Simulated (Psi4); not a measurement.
**[SiF3]− (SMILES F[Si-](F)F): B3LYP/aug-cc-pVDZ**

What is the vertical singlet–triplet gap of [SiF3]− at B3LYP/aug-cc-pVDZ? Input form: a Python script.

The calculation is run with Psi4 1.11.

## 1. The molecule

[SiF3]− has 4 atoms, charge -1, and is taken as a singlet. SMILES: `F[Si-](F)F`. Geometry: relaxed at GFN2-xTB.

Bond lengths: Si1–F2 1.693 Å, Si1–F3 1.696 Å, Si1–F4 1.697 Å. Angles: F2–Si1–F3 93.7°, F2–Si1–F4 93.6°, F3–Si1–F4 93.7°.

## 2. Energy and forces at B3LYP/aug-cc-pVDZ

Input file f3si.xyz:

```xyz
4
F3Si
Si    -0.004470     0.005770     0.685050
F      1.428310    -0.030960    -0.216950
F     -0.687310     1.250250    -0.242810
F     -0.736530    -1.225060    -0.225300
```

Input file f3si.py:

```python
import psi4

psi4.set_memory(1600000000)
psi4.set_num_threads(1)
psi4.core.set_output_file('f3si.out', False)

with open('f3si.xyz') as f:
    atoms = ''.join(f.readlines()[2:])
mol = psi4.geometry('-1 1\n' + atoms + 'symmetry c1')

options = {'basis': 'aug-cc-pVDZ', 'puream': True, 'e_convergence': 1e-09, 'd_convergence': 1e-08, 'scf_type': 'pk', 'dft_radial_points': 99, 'dft_spherical_points': 590}
psi4.set_options(options)

energy_value, wavefunction = psi4.gradient('b3lyp', molecule=mol, return_wfn=True)
psi4.oeprop(wavefunction, 'MULLIKEN_CHARGES', 'QUADRUPOLE', 'DIPOLE', title='B3LYP')
print('gradient / Eh bohr^-1')
print(energy_value.np.round(6))
print(f'energy = {wavefunction.energy():.10f} Eh')
```

Command:

```console
$ python f3si.py
```

f3si.out:

```text
[...]
  Running in c1 symmetry.
[...]
  Nuclear repulsion =  169.961163950126291
[...]
  Multiplicity = 1
[...]
  Nalpha       = 21
  Nbeta        = 21
[...]
    Number of basis functions: 96
[...]
   @RKS iter   1:  -589.08776006600965   -6.21035e-01   7.95500e-03 ADIIS/DIIS
[...]
   @RKS iter  12:  -589.30163039816057   -6.82121e-13   4.27538e-10 DIIS
[...]
  @RKS Final Energy:  -589.30163039816057
   => Energetics <=
    Nuclear Repulsion Energy =            169.9611639501262914
    One-Electron Energy =               -1168.0912703680915001
    Two-Electron Energy =                 451.2860575079302521
    DFT Exchange-Correlation Energy =     -42.4575814881255624
    Empirical Dispersion Energy =           0.0000000000000000
    VV10 Nonlocal Energy =                  0.0000000000000000
    Total Energy =                       -589.3016303981604551
[...]
  -Total Gradient:
     Atom            X                  Y                   Z
    ------   -----------------  -----------------  -----------------
       1        0.000983402113     0.000285022372    -0.007533247136
       2       -0.016898016170     0.000268233657     0.002773534302
       3        0.007760822755    -0.013994631812     0.002605034309
       4        0.008179417887     0.013445594640     0.002133823480
[...]
 Multipole Moments:
 ------------------------------------------------------------------------------------
     Multipole            Electronic (a.u.)      Nuclear  (a.u.)        Total (a.u.)
 ------------------------------------------------------------------------------------
 L = 1.  Multiply by 2.5417464519 to convert [e a0] to [Debye]
 Dipole X            :          0.0121603           -0.0056406            0.0065197
 Dipole Y            :         -0.0063243            0.0072811            0.0009568
 Dipole Z            :         -1.0140319            0.8644599           -0.1495719
 Magnitude           :                                                    0.1497170
 L = 2.  Multiply by 1.3450342976 to convert [e a0^2] to [Debye ang]
 Quadrupole XX       :       -125.1024017           98.1854853          -26.9169164
 Quadrupole XY       :          0.0400987           -0.0409705           -0.0008718
[...]
  Mulliken Charges: (a.u.)
   Center  Symbol    Alpha    Beta     Spin     Total
       1    SI     6.62676  6.62676  0.00000  0.74649
       2     F     4.79098  4.79098  0.00000 -0.58197
       3     F     4.79109  4.79109  0.00000 -0.58218
       4     F     4.79117  4.79117  0.00000 -0.58234
   Total alpha = 21.00000, Total beta = 21.00000, Total charge = -1.00000
```

On the terminal:

```text
gradient / Eh bohr^-1
[[ 0.000983  0.000285 -0.007533]
 [-0.016898  0.000268  0.002774]
 [ 0.007761 -0.013995  0.002605]
 [ 0.008179  0.013446  0.002134]]
energy = -589.3016303982 Eh
```

It took 35 s on 1 thread of Intel Xeon Platinum 8259CL at 2.50GHz (Skylake/Cascade Lake), shared host; peak memory 0.73 GiB.

## 3. The triplet: a single-point energy at UB3LYP/aug-cc-pVDZ

Input file job.py:

```python
import psi4

psi4.set_memory('1600 MB')
psi4.set_num_threads(1)
psi4.core.set_output_file('output.dat', False)

m = psi4.geometry("""
-1 3
Si    -0.00844708     0.01090372     1.29455688
F      2.69911472    -0.05850592    -0.40997608
F     -1.29882766     2.36263009    -0.45884440
F     -1.39183998    -2.31502789    -0.42575530
units au
symmetry c1
""")

psi4.set_options({
    'basis': 'aug-cc-pVDZ',
    'reference': 'uks',
    'puream': True,
    'e_convergence': 1e-09,
    'd_convergence': 1e-08,
    'scf_type': 'pk',
    'dft_radial_points': 99,
    'dft_spherical_points': 590,
    'maxiter': 200,
})

energy_value, wavefunction = psi4.energy("b3lyp", return_wfn=True)
psi4.oeprop(wavefunction, "LOWDIN_CHARGES", "WIBERG_LOWDIN_INDICES", "MAYER_INDICES")
print(f'total energy {energy_value:.8f} hartree = {energy_value * 27.211386:.5f} eV')
for k, v in sorted(psi4.core.scalar_variables().items()):
    print(f'{k:45s} {v:18.10f}')
```

Command:

```console
$ python job.py
```

output.dat:

```text
[...]
  Running in c1 symmetry.
[...]
  Nuclear repulsion =  169.961164019068690
[...]
  Multiplicity = 3
[...]
  Nalpha       = 22
  Nbeta        = 20
[...]
    Number of basis functions: 96
[...]
   @UKS iter   1:  -588.93175418938131   -4.65029e-01   7.80470e-03 DIIS/ADIIS
[...]
   @UKS iter  30:  -589.15552130449362    6.47219e-10   6.59051e-09 DIIS
[...]
   @S^2 Observed:                2.001657100E+00
[...]
    Orbital Energies [Eh]
    ---------------------
    Alpha Occupied:
       1A    -66.122071     2A    -24.536305     3A    -24.535809
       4A    -24.532931     5A     -5.245426     6A     -3.605688
       7A     -3.605490     8A     -3.604017     9A     -1.034884
      10A     -1.006090    11A     -1.003836    12A     -0.414047
      13A     -0.327347    14A     -0.326410    15A     -0.302692
      16A     -0.274823    17A     -0.273906    18A     -0.240987
      19A     -0.239156    20A     -0.231204    21A     -0.158112
      22A      0.069151
    Alpha Virtual:
      23A      0.110803    24A      0.122714    25A      0.142126
[...]
  @UKS Final Energy:  -589.15552130449362
   => Energetics <=
    Nuclear Repulsion Energy =            169.9611640190686899
    One-Electron Energy =               -1165.0868212111597586
    Two-Electron Energy =                 448.3235978625102689
    DFT Exchange-Correlation Energy =     -42.3534619749128964
    Empirical Dispersion Energy =           0.0000000000000000
    VV10 Nonlocal Energy =                  0.0000000000000000
    Total Energy =                       -589.1555213044936181
[...]
 Multipole Moments:
 ------------------------------------------------------------------------------------
     Multipole            Electronic (a.u.)      Nuclear  (a.u.)        Total (a.u.)
 ------------------------------------------------------------------------------------
 L = 1.  Multiply by 2.5417464519 to convert [e a0] to [Debye]
 Dipole X            :         -0.0847646           -0.0056406           -0.0904053
 Dipole Y            :         -0.1308220            0.0072811           -0.1235409
 Dipole Z            :         -1.3075836            0.8644599           -0.4431237
 Magnitude           :                                                    0.4688220
[...]
```

The script printed:

```text
total energy -589.15552130 hartree = -16031.73830 eV
CURRENT ENERGY                                   -589.1555213045
CURRENT REFERENCE ENERGY                         -589.1555213045
DD SOLVATION ENERGY                                 0.0000000000
DFT FUNCTIONAL TOTAL ENERGY                      -589.1555213045
DFT TOTAL ENERGY                                 -589.1555213045
DFT VV10 ENERGY                                     0.0000000000
DFT XC ENERGY                                     -42.3534619749
GRID ELECTRONS ALPHA                               22.0000004118
GRID ELECTRONS BETA                                20.0000004191
GRID ELECTRONS TOTAL                               42.0000008309
NUCLEAR REPULSION ENERGY                          169.9611640191
ONE-ELECTRON ENERGY                             -1165.0868212112
PCM POLARIZATION ENERGY                             0.0000000000
PE ENERGY                                           0.0000000000
SCF ITERATION ENERGY                             -589.1555213045
SCF ITERATIONS                                     30.0000000000
SCF TOTAL ENERGY                                 -589.1555213045
TWO-ELECTRON ENERGY                               448.3235978625
XC GRID RADIAL POINTS                              99.0000000000
XC GRID SPHERICAL POINTS                          590.0000000000
XC GRID TOTAL POINTS                           228748.0000000000
```

Wall time 53 s (1 thread of Intel Xeon Platinum 8259CL at 2.50GHz (Skylake/Cascade Lake), shared host); peak memory 0.74 GiB.

## 4. Summary of results

At B3LYP/aug-cc-pVDZ:

```
                                                      quantity          value
                                         singlet: total energy  -589.30163 Eh
                                          singlet: HOMO energy       -1.07 eV
                                          singlet: LUMO energy        3.85 eV
singlet: HOMO–LUMO gap (to an unbound level, set by the basis)        4.93 eV
                             singlet: largest force on an atom     0.881 eV/Å
                                         triplet: total energy  -589.15552 Eh
                   triplet: HOMO energy (highest over α and β)        1.88 eV
                                                 triplet: ⟨S²⟩          2.002
              vertical energy of the triplet above the singlet       3.976 eV
```

At this shape the triplet lies 3.98 eV (384 kJ/mol) above the singlet. For an anion a state so high probably lies above electron detachment. The largest force (singlet) is 0.88 eV/Å: the shape isn't a stationary point for this species at this level. Mulliken charges (singlet) run from -0.58 on F4 to +0.75 on Si1; in a basis this large or diffuse they mean little. The HOMO (triplet) lies at positive energy, 1.88 eV; only total energies tell whether the electron is bound.
